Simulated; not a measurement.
**BCCD(T)/SBKJC-VDZ (core potential, accuracy low) run of C2H3IO (SMILES IC1CO1)**

Aim: the energy difference between two shapes of C2H3IO at BCCD(T)/SBKJC-VDZ (core potential, accuracy low), from 2 runs. 

The calculation is run with an electronic-structure code.

10 further runs of the same task are left out: 4 for a known fault of the program, 6 set aside as unsound or not needed.

## (1) The system as given

C2H3IO has 7 atoms, charge 0, and is taken as a singlet. SMILES: `IC1CO1`. Geometry: relaxed at PBE0-D4/def2-TZVP.

Bond lengths: I1–C2 2.125 Å, C2–C3 1.453 Å, C2–O4 1.384 Å, C3–O4 1.430 Å, C2–H5 1.085 Å, C3–H6 1.085 Å, C3–H7 1.086 Å. Some angles: I1–C2–C3 120.5°, I1–C2–O4 117.8°, C3–C2–O4 60.5°, C2–C3–O4 57.4°, C2–O4–C3 62.2°, I1–C2–H5 110.1°, C3–C2–H5 122.6°, O4–C2–H5 117.0°, C2–C3–H6 118.8°, C2–C3–H7 119.8°.

## (2) Energy and forces at BCCD(T)/SBKJC-VDZ (core potential, accuracy low)

Contents of in.yaml:

```yaml
crystal:
  periodic: [false, false, false]
  atoms:
    - {symbol: I, position_ang: [-2.407300, -0.141200, 0.116000]}
    - {symbol: C, position_ang: [-0.387200, 0.058400, -0.513200]}
    - {symbol: C, position_ang: [0.694300, 0.026400, 0.456900]}
    - {symbol: O, position_ang: [0.426900, -1.057900, -0.436200]}
    - {symbol: H, position_ang: [-0.336700, 0.642400, -1.425800]}
    - {symbol: H, position_ang: [0.457300, -0.166300, 1.498400]}
    - {symbol: H, position_ang: [1.613700, 0.570100, 0.258200]}
basis:
  gaussian:
    orbitals: SBKJC-VDZ.json
accuracy: low
output: {forces: true}
correlation:
  method: bccd_t
  electrons: all
```

The basis set SBKJC-VDZ is read from a file made from the Basis Set Exchange's data (not shown).

Command:

```sh
$ dft run in.yaml --threads 1 --pin off --max-ram 2610MiB --events-out events.jsonl --progress --plain --runs-dir runs
```

Log, shortened:

```text
Warning: RAYON_NUM_THREADS=1 ignored (pool sized by the plan → 1); use --threads N
Functional definition: HF
  name "HF"
[...]
552 factors; integrals over basis functions are off by at most 5.7e-4 eV
[...]
mean field -1073.99532078 eV, -39.4686000584 hartree, gradient 2.7e-6 eV, S^2 0.000000; 0 other end points of the search recorded, 0 dependent functions left out
reference -1073.99532078 eV, -39.4686000584 hartree; 12, 12 occupied and 26, 26 virtual orbitals, 552 factors
second order -7.80025935 eV of doubles, -0.00000000 eV of singles
cycle   1  -8.09921170 eV  change   -3.0e-1 eV  update   8.5e-2
[...]
cycle  10  -8.46578685 eV  change    2.9e-6 eV  update   7.1e-6
perturbative correction -0.23689468 eV, -0.0087057189 hartree
[...]
Total energy: -1082.69800231 eV, -39.7884177057 hartree
Atom 0 at    -2.407300    -0.141200     0.116000 Å, force    -1.090737    -0.031382     0.224373 eV/Å
Atom 1 at    -0.387200     0.058400    -0.513200 Å, force    -3.287471     2.504454    -1.618246 eV/Å
Atom 2 at     0.694300     0.026400     0.456900 Å, force     2.151819     1.934819     2.974992 eV/Å
Atom 3 at     0.426900    -1.057900    -0.436200 Å, force     1.627034    -5.113593    -1.669317 eV/Å
Atom 4 at    -0.336700     0.642400    -1.425800 Å, force     0.048179     0.413032    -0.540520 eV/Å
Atom 5 at     0.457300    -0.166300     1.498400 Å, force    -0.009726    -0.043708     0.640175 eV/Å
Atom 6 at     1.613700     0.570100     0.258200 Å, force     0.560902     0.336378    -0.011457 eV/Å
Dipole moment:     0.187761     0.465767     0.126613 e Å
```

Wall time 2.1 s (1 thread of Arm Neoverse V2, shared host).

## (3) The distorted shape

Contents of in.yaml:

```yaml
crystal:
  periodic: [false, false, false]
  atoms:
    - {symbol: I, position_ang: [-2.373178, -0.167023, 0.119387]}
    - {symbol: C, position_ang: [-0.381127, 0.030290, -0.498865]}
    - {symbol: C, position_ang: [0.672293, 0.055143, 0.476685]}
    - {symbol: O, position_ang: [0.463699, -1.068724, -0.437970]}
    - {symbol: H, position_ang: [-0.364535, 0.669396, -1.406043]}
    - {symbol: H, position_ang: [0.453703, -0.168141, 1.472978]}
    - {symbol: H, position_ang: [1.615475, 0.561186, 0.287161]}
basis:
  gaussian:
    orbitals: SBKJC-VDZ.json
accuracy: low
output: {forces: true}
correlation:
  method: bccd_t
  electrons: all
```

The basis set SBKJC-VDZ is read from a file made from the Basis Set Exchange's data (not shown).

Command:

```sh
$ dft run in.yaml --threads 1 --pin off --max-ram 2610MiB --events-out events.jsonl --progress --plain --runs-dir runs
```

Log, shortened:

```text
Warning: RAYON_NUM_THREADS=1 ignored (pool sized by the plan → 1); use --threads N
[... 2 set-up lines as earlier in the session ...]
[...]
552 factors; integrals over basis functions are off by at most 5.7e-4 eV
[...]
mean field -1073.90971943 eV, -39.4654542667 hartree, gradient 2.6e-6 eV, S^2 0.000000; 0 other end points of the search recorded, 0 dependent functions left out
reference -1073.90971943 eV, -39.4654542667 hartree; 12, 12 occupied and 26, 26 virtual orbitals, 552 factors
second order -7.82993871 eV of doubles, -0.00000000 eV of singles
cycle   1  -8.10512438 eV  change   -2.8e-1 eV  update   8.6e-2
[...]
cycle  10  -8.47534286 eV  change    1.8e-6 eV  update   7.1e-6
perturbative correction -0.23983558 eV, -0.0088137950 hartree
[...]
Total energy: -1082.62489787 eV, -39.7857311672 hartree
Atom 0 at    -2.373178    -0.167023     0.119387 Å, force    -1.653362    -0.209859     0.413342 eV/Å
Atom 1 at    -0.381127     0.030290    -0.498865 Å, force    -3.263546     3.070197    -2.893044 eV/Å
Atom 2 at     0.672293     0.055143     0.476685 Å, force     3.160414     1.409851     1.380500 eV/Å
Atom 3 at     0.463699    -1.068724    -0.437970 Å, force     1.561215    -4.259917    -1.248883 eV/Å
Atom 4 at    -0.364535     0.669396    -1.406043 Å, force     0.229224    -0.209547     0.081764 eV/Å
Atom 5 at     0.453703    -0.168141     1.472978 Å, force    -0.413213    -0.361604     2.298785 eV/Å
Atom 6 at     1.615475     0.561186     0.287161 Å, force     0.379270     0.560879    -0.032464 eV/Å
Dipole moment:     0.161297     0.481598     0.148168 e Å
```

Run time: 2.1 s. Hardware: 1 thread of Arm Neoverse V2, shared host.

## (4) Outcome

At BCCD(T)/SBKJC-VDZ (core potential, accuracy low):

```
                                           quantity         value
                          first shape: total energy  -39.78842 Eh
    first shape: dipole moment (correlated density)        2.49 D
                    first shape: correlation energy    -319.8 mEh
                        first shape: (T) correction     -8.71 mEh
              first shape: largest force on an atom    5.620 eV/Å
                      distorted shape: total energy  -39.78573 Eh
distorted shape: dipole moment (correlated density)        2.54 D
                distorted shape: correlation energy    -320.3 mEh
                    distorted shape: (T) correction     -8.81 mEh
          distorted shape: largest force on an atom    5.334 eV/Å
             energy change with the atoms displaced      0.073 eV
```

**Reading.** With the atoms displaced the energy rises by 0.07 eV (7.1 kJ/mol). The first shape isn't relaxed at this level, so the change isn't measured from a minimum. The largest force (first shape) is 5.62 eV/Å: the shape isn't a stationary point for this species at this level. The triples (first shape) make up 2.7 % of the correlation energy. The accuracy setting (first shape) is loose, so the last digits carry no meaning. Mulliken charges (distorted shape) run from -0.39 on C2 to +0.19 on H5; they depend strongly on the basis. The triples (distorted shape) make up 2.8 % of the correlation energy.
